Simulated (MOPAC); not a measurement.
# CH5AlBNO (SMILES N[BH][Al]1[CH2][O]1): MNDO

Aim: the vertical ionisation energy of CH5AlBNO at MNDO, from 2 runs. 

Program for the calculation: MOPAC 23.2.5.

6 further runs of the same task are left out: 3 that didn't finish, 3 set aside as unsound or not needed.

## (1) The molecule

CH5AlBNO: 10 atoms, total charge 0, spin state singlet. SMILES: `N[BH][Al]1[CH2][O]1`. The shape was relaxed beforehand at MNDO. This is one conformer, not always the lowest.

Bond lengths: N1–B2 1.368 Å, B2–Al3 1.937 Å, Al3–C4 1.799 Å, Al3–O5 1.682 Å, C4–O5 1.418 Å, N1–H6 0.998 Å, N1–H7 0.996 Å, B2–H8 1.173 Å, C4–H9 1.110 Å, C4–H10 1.110 Å. Some angles: N1–B2–Al3 126.5°, B2–Al3–C4 168.4°, B2–Al3–O5 143.3°, C4–Al3–O5 47.9°, Al3–C4–O5 61.7°, Al3–O5–C4 70.3°, N1–B2–H8 117.0°, Al3–B2–H8 116.5°, B2–N1–H6 123.6°, B2–N1–H7 124.5°.

## (2) The harmonic vibrations at MNDO

job.mop

```
force thermo(200,600,200) singlet mndo aux(precision=6) threads=1
frequencies of CH5AlBNO
N[BH][Al]1[CH2][O]1
N     -1.675663 +1    -1.597047 +1     0.321232 +1
B     -0.341964 +1    -1.302388 +1     0.402998 +1
Al     0.505203 +1     0.361568 +1    -0.113644 +1
C      1.303965 +1     1.968677 +1    -0.236134 +1
O      1.254624 +1     1.153170 +1    -1.395253 +1
H     -2.067045 +1    -2.469713 +1     0.607161 +1
H     -2.369645 +1    -0.977031 +1    -0.033401 +1
H      0.360569 +1    -2.132864 +1     0.841662 +1
H      0.770614 +1     2.934910 +1    -0.355010 +1
H      2.337188 +1     2.191748 +1     0.102005 +1
```

Started as:

```bash
mopac job.mop
```

job.out:

```text
MOPAC v23.2.5
MNDO CALCULATION RESULTS
[...]
           Empirical Formula: C H5 N O B Al  =    10 atoms
      MOLECULAR POINT GROUP   :   C1
[...]
 DIPOLE           X         Y         Z       TOTAL
 POINT-CHG.    -3.381    -2.148     1.902     4.435
 HYBRID        -0.073     0.455    -0.592     0.750
 SUM           -3.454    -1.694     1.310     4.064
          GRADIENT NORM =   0.00297
[...]
          ZERO POINT ENERGY      47.292 KCAL/MOL
[...]
 FREQUENCY            69.13         C  4 -- O  5         +24.3% (564.7%)      0.0%
[...]
 FREQUENCY           117.11         N  1 -- B  2         +19.9% (448.9%)      0.0%
[...]
 FREQUENCY          3236.23         C  4 -- H  9         +51.3% ( 73.8%)     97.7%
[...]
 FREQUENCY          3293.79         C  4 -- H 10         +51.8% ( 71.1%)     97.2%
[...]
 FREQUENCY          3614.26         N  1 -- H  6         +84.8% ( 93.6%)     99.5%
[...]
 FREQUENCY          3645.19         N  1 -- H  7         +86.4% ( 92.5%)     99.6%
[...]
   TEMP. (K)   PARTITION FUNCTION   H.O.F.    ENTHALPY  HEAT CAPACITY ENTROPY
                                   KCAL/MOL   CAL/MOLE    CAL/K/MOL  CAL/K/MOL
 298.00  VIB.     0.2821D+02                  2219.8498    14.7263    14.0856
         ROT.     0.1105D+06                   888.2803     2.9808    26.0574
         INT.     0.3116D+07                  3108.1301    17.7071    40.1430
         TRA.     0.7556D+27                  1480.4672     4.9680    39.2260
         TOT.                      -44.747    4588.5972    22.6751    79.3690
 200.00  VIB.     0.8166D+01                  1014.3198     9.8644     9.2446
         ROT.     0.6074D+05                   596.1613     2.9808    24.8687
[...]
           FORCE CONSTANT IN CARTESIAN COORDINATES (Millidynes/A)
    ATOM   CHEMICAL       X               Y               Z
   NUMBER   SYMBOL  FORCE CONSTANT  FORCE CONSTANT  FORCE CONSTANT
      1       N       13.935652       11.135460        0.796446
      2       B       10.637943        5.947821        1.451534
      3      Al        3.578228        5.151031        2.153908
      4       C        7.910236        7.625776        8.012994
      5       O        1.956655        2.623578        9.108807
      6       H        3.000550        5.426651        0.217446
      7       H        3.114364        5.410070        0.218984
      8       H        1.590906        3.680003        0.318744
      9       H        1.118986        4.991363        1.255264
     10       H        5.543876        0.702576        1.127592
[...]
 * JOB ENDED NORMALLY *
[...]
```

Run time: 0.08 s. Hardware: 1 thread of Intel Xeon 6975P-C (Granite Rapids), shared host.

## (3) The doublet cation: a single-point energy at MNDO

run.mop

```
MNDO DOUBLET CHARGE=1 DISP 1SCF AUX(PRECISION=9) THREADS=1


N     -1.675663 +1    -1.597047 +1     0.321232 +1
B     -0.341964 +1    -1.302388 +1     0.402998 +1
Al     0.505203 +1     0.361568 +1    -0.113644 +1
C      1.303965 +1     1.968677 +1    -0.236134 +1
O      1.254624 +1     1.153170 +1    -1.395253 +1
H     -2.067045 +1    -2.469713 +1     0.607161 +1
H     -2.369645 +1    -0.977031 +1    -0.033401 +1
H      0.360569 +1    -2.132864 +1     0.841662 +1
H      0.770614 +1     2.934910 +1    -0.355010 +1
H      2.337188 +1     2.191748 +1     0.102005 +1
```

Started as:

```bash
mopac run.mop
```

run.out:

```text
MOPAC v23.2.5
MNDO CALCULATION RESULTS
[...]
           Empirical Formula: C H5 N O B Al  =    10 atoms
      MOLECULAR POINT GROUP   :   C1
[...]
     SCF FIELD WAS ACHIEVED
[...]
                              SUM =        149.12655 KCAL/MOL = FINAL HEAT OF FORMATION
          TOTAL ENERGY            =       -838.32164 EV
          ELECTRONIC ENERGY       =      -2364.85018 EV
          CORE-CORE REPULSION     =       1526.52854 EV
          COSMO AREA              =        124.90 SQUARE ANGSTROMS
          COSMO VOLUME            =        112.00 CUBIC ANGSTROMS
          IONIZATION POTENTIAL    =         15.897158 EV
          ALPHA SOMO LUMO (EV)    =        -15.897 -5.567
          BETA  SOMO LUMO (EV)    =        -15.941 -7.851
          NO. OF ALPHA ELECTRONS  =         13
          NO. OF BETA  ELECTRONS  =         12
          MOLECULAR WEIGHT        =         84.8481         POINT GROUP:  C1
[...]
                             CARTESIAN COORDINATES
   1    N       -1.675663000    -1.597047000     0.321232000
   2    B       -0.341964000    -1.302388000     0.402998000
   3   Al        0.505203000     0.361568000    -0.113644000
   4    C        1.303965000     1.968677000    -0.236134000
   5    O        1.254624000     1.153170000    -1.395253000
   6    H       -2.067045000    -2.469713000     0.607161000
   7    H       -2.369645000    -0.977031000    -0.033401000
   8    H        0.360569000    -2.132864000     0.841662000
   9    H        0.770614000     2.934910000    -0.355010000
  10    H        2.337188000     2.191748000     0.102005000
           Empirical Formula: C H5 N O B Al  =    10 atoms
[...]
              NET ATOMIC CHARGES AND DIPOLE CONTRIBUTIONS
  ATOM NO.   TYPE          CHARGE      No. of ELECS.   s-Pop       p-Pop
    1          N          -0.184449        5.1844     1.42600     3.75845
    2          B          -0.162860        3.1629     1.22936     1.93350
    3         Al           1.092420        1.9076     0.96864     0.93894
    4          C          -0.041490        4.0415     1.29831     2.74318
    5          O          -0.308387        6.3084     1.85830     4.45009
    6          H           0.206231        0.7938     0.79377
    7          H           0.175028        0.8250     0.82497
    8          H           0.021968        0.9780     0.97803
    9          H           0.099784        0.9002     0.90022
   10          H           0.101753        0.8982     0.89825
 DIPOLE           X         Y         Z       TOTAL
 POINT-CHG.    -1.407     0.369     2.490     2.883
 HYBRID         0.273     1.112    -0.421     1.220
 SUM           -1.134     1.481     2.069     2.786
[...]
                    (S**2)  =    0.757324
[...]
 * JOB ENDED NORMALLY *
[...]
```

It took 0.04 s on 1 thread of Intel Xeon 6975P-C (Granite Rapids), shared host.

## (4) Results

Level: MNDO.

| quantity | value |
| --- | --- |
| run 2, MNDO: heat of formation | -44.7 kcal/mol |
| run 2, MNDO: lowest harmonic wavenumber | 69 cm⁻¹ |
| run 2, MNDO: highest harmonic wavenumber | 3645 cm⁻¹ |
| run 2, MNDO: zero-point energy | 197.9 kJ/mol |
| doublet cation: total energy | -30.80775 Eh |
| doublet cation: HOMO energy (over α and β) | -15.90 eV |
| doublet cation: LUMO energy (over α and β) | -7.85 eV |
| doublet cation: heat of formation | 149.1 kcal/mol |
| doublet cation: ⟨S²⟩ | 0.757 |
| vertical ionisation energy (to the doublet cation) | 8.407 eV |

The vertical ionisation energy comes to 8.41 eV (194 kcal/mol). All 24 modes (run 2, MNDO) are real, so the shape is a minimum at this level.
